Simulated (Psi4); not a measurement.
# FH2ISi (SMILES F[SiH2]I): a first try and a second

Wanted: energy and one-electron properties of FH2ISi, tau-HCTHh/def2-SVP (density fitting, core potential, C-PCM cyclohexane).

The results are computed with Psi4 1.11.

## 1. The molecule

FH2ISi: 5 atoms, total charge 0, spin state singlet. SMILES: `F[SiH2]I`. The coordinates come from a PBE0-D4/def2-TZVP relaxation.

Bond lengths: F1–Si2 1.592 Å, Si2–I3 2.422 Å, Si2–H4 1.476 Å, Si2–H5 1.477 Å. Angles: F1–Si2–I3 109.3°, F1–Si2–H4 108.3°, F1–Si2–H5 108.3°, I3–Si2–H4 108.9°, I3–Si2–H5 108.9°, H4–Si2–H5 113.0°.

## 2. Try one

The input, calc.dat:

```
memory 1600 mb

molecule m {
  0 1
  F     -0.417100    -0.253200     1.547200
  Si     0.136500    -0.141300     0.058300
  I     -1.229900     1.421900    -1.188000
  H      0.040100    -1.472100    -0.573900
  H     -1.029900     1.421900    -1.188000
  symmetry c1
}

set {
  basis def2-SVP
  pcm true
}

pcm = {
  Units = Angstrom
  Medium {
    SolverType = CPCM
    Solvent = Cyclohexane
  }
  Cavity {
    Type = GePol
    RadiiSet = UFF
    Scaling = False
    Area = 0.3
    Mode = Implicit
  }
}

energy_value, wavefunction = energy("t-hcthh", return_wfn=True)
oeprop(wavefunction, "DIPOLE", "NO_OCCUPATIONS")
print_variables()
```

Started as:

```console
$ psi4 calc.dat calc.out -n 1
```

calc.out:

```text
Psi4 1.11 release

  PCM or DDX continuum solvation does not make use of molecular symmetry: further calculations in C1 point group.

   => Loading Basis Set <=

    Name: DEF2-SVP
    Role: ORBITAL
    Keyword: BASIS

    !!!  WARNING: ECP capability is in beta. Please check occupations closely.  !!!

         ---------------------------------------------------------
                                   SCF
                              RKS Reference
                        1 Threads,   1525 MiB Core
         ---------------------------------------------------------

  ==> Geometry <==

    Molecular point group: c1
    Full point group: C1

    Geometry (in Angstrom), charge = 0, multiplicity = 1:

[... 197 lines left out ...]
                           Total Energy        Delta E     RMS |[F,P]|
[... 5 lines left out ...]
   @DF-RKS iter   4:  -649.45971091608055   -7.74630e-03   6.57961e-04 ADIIS/DIIS
[... 4 lines left out ...]
  Energy and wave function converged.
[... 39 lines left out ...]
    Two-Electron Energy =                 605.4777227954792806
[... 4 lines left out ...]
    Total Energy =                       -649.4604969474477230
[... 34 lines left out ...]
 Dipole Y            :         33.9806606          -33.1601293            0.8205314
[... 33 lines left out ...]
  "SCF TOTAL ENERGY"            =>    -649.460496947448
[... 5 lines left out ...]
  Array Variable Map:
  ----------------------------------------------------------------------------
  "CURRENT DIPOLE"              =>      -1.145399423734 ... -1.167675063066 1 by 3
  "DIPOLE"                      =>      -1.145399423734 ... -1.167675063066 1 by 3
  "SCF DIPOLE"                  =>      -1.145399423734 ... -1.167675063066 1 by 3
  "SCF TOTAL ENERGIES"          =>    -648.396064750572 ... -649.460496947448 1 by 9

    Psi4 run time: 0:00:03.83
```

Wall time 4.8 s (1 thread of Intel Xeon 6975P-C (Granite Rapids), shared host); peak memory 0.66 GiB.

## 3. What went wrong

It ran to the end. The result can't be trusted all the same.

Cause: two atoms lie on top of or far too near each other. As the program read them, the closest atoms are 0.20 Å apart, against 1.48 Å in the sound input.

## 4. Try two

The input, job.dat:

```
memory 1600 mb

molecule mol {
  0 1
  F     -0.417100    -0.253200     1.547200
  Si     0.136500    -0.141300     0.058300
  I     -1.229900     1.421900    -1.188000
  H      0.040100    -1.472100    -0.573900
  H      1.520200     0.371000     0.115000
  symmetry c1
}

set {
  print 2
  pcm   true
}

pcm = {
  Units = Angstrom
  Medium {
    SolverType = CPCM
    Solvent = Cyclohexane
  }
  Cavity {
    Type = GePol
    RadiiSet = UFF
    Scaling = False
    Area = 0.3
    Mode = Implicit
  }
}

result, w = energy('t-hcthh/def2-SVP', return_wfn=True)
oeprop(w, 'DIPOLE', 'NO_OCCUPATIONS')
```

Started as:

```console
$ psi4 -i job.dat -o job.out -n 1
```

job.out:

```text
Psi4 1.11 release

  PCM or DDX continuum solvation does not make use of molecular symmetry: further calculations in C1 point group.

   => Loading Basis Set <=

    Name: DEF2-SVP
    Role: ORBITAL
    Keyword: BASIS

    !!!  WARNING: ECP capability is in beta. Please check occupations closely.  !!!

         ---------------------------------------------------------
                                   SCF
                              RKS Reference
                        1 Threads,   1525 MiB Core
         ---------------------------------------------------------

  ==> Geometry <==

    Molecular point group: c1
    Full point group: C1

    Geometry (in Angstrom), charge = 0, multiplicity = 1:

[... 134 lines left out ...]
    Weights Tolerance      =       1.00E-15
[... 115 lines left out ...]
   @DF-RKS iter   2:  -688.16716194642970   -5.19310e-03   9.33909e-03 ADIIS/DIIS
[... 3 lines left out ...]
   @DF-RKS iter   6:  -688.33082022208453   -3.35695e-05   2.04566e-05 DIIS
[... 30 lines left out ...]
    Final Occupation by Irrep:
[... 11 lines left out ...]
    Two-Electron Energy =                 593.4122532843252884
[... 3 lines left out ...]
    PCM Polarization Energy =              -0.0023120974993355
[... 17 lines left out ...]
 Dipole Z            :        -35.6895288           35.4323945           -0.2571342
[... 6 lines left out ...]
Properties will be evaluated at   0.000000,   0.000000,   0.000000 [a0]
OEProp: No title given, name of density matrix used for the following properties is 'SCF density'

 Multipole Moments:

 ------------------------------------------------------------------------------------
     Multipole            Electronic (a.u.)      Nuclear  (a.u.)        Total (a.u.)
 ------------------------------------------------------------------------------------

 L = 1.  Multiply by 2.5417464519 to convert [e a0] to [Debye]
 Dipole X            :        -26.1145383           26.5640777            0.4495393
 Dipole Y            :         34.3120664          -34.5771099           -0.2650435
 Dipole Z            :        -35.6895288           35.4323945           -0.2571342
 Magnitude           :                                                    0.5817660

 ------------------------------------------------------------------------------------
  Natural Orbital Occupations:

  Total Occupations:
  HONO-2 :   23  A    2.000
  HONO-1 :   24  A    2.000
  HONO-0 :   25  A    2.000
  LUNO+0 :   26  A    0.000
  LUNO+1 :   27  A    0.000
  LUNO+2 :   28  A    0.000
  LUNO+3 :   29  A    0.000

    Psi4 run time: 0:00:03.90
```

Wall time 4.8 s (1 thread of Intel Xeon 6975P-C (Granite Rapids), shared host); peak memory 0.66 GiB.

## 5. Outcome

Level: tau-HCTHh/def2-SVP (density fitting, core potential, C-PCM cyclohexane).

| quantity | value |
| --- | --- |
| total energy | -688.33082 Eh |
| dipole moment | 1.48 D |
| HOMO energy | -7.40 eV |
| LUMO energy | -0.56 eV |
| HOMO–LUMO gap | 6.84 eV |
| solvent term in the energy | -6.1 kJ/mol |

What this shows: The first attempt's energy was +1057.715 eV off this one.
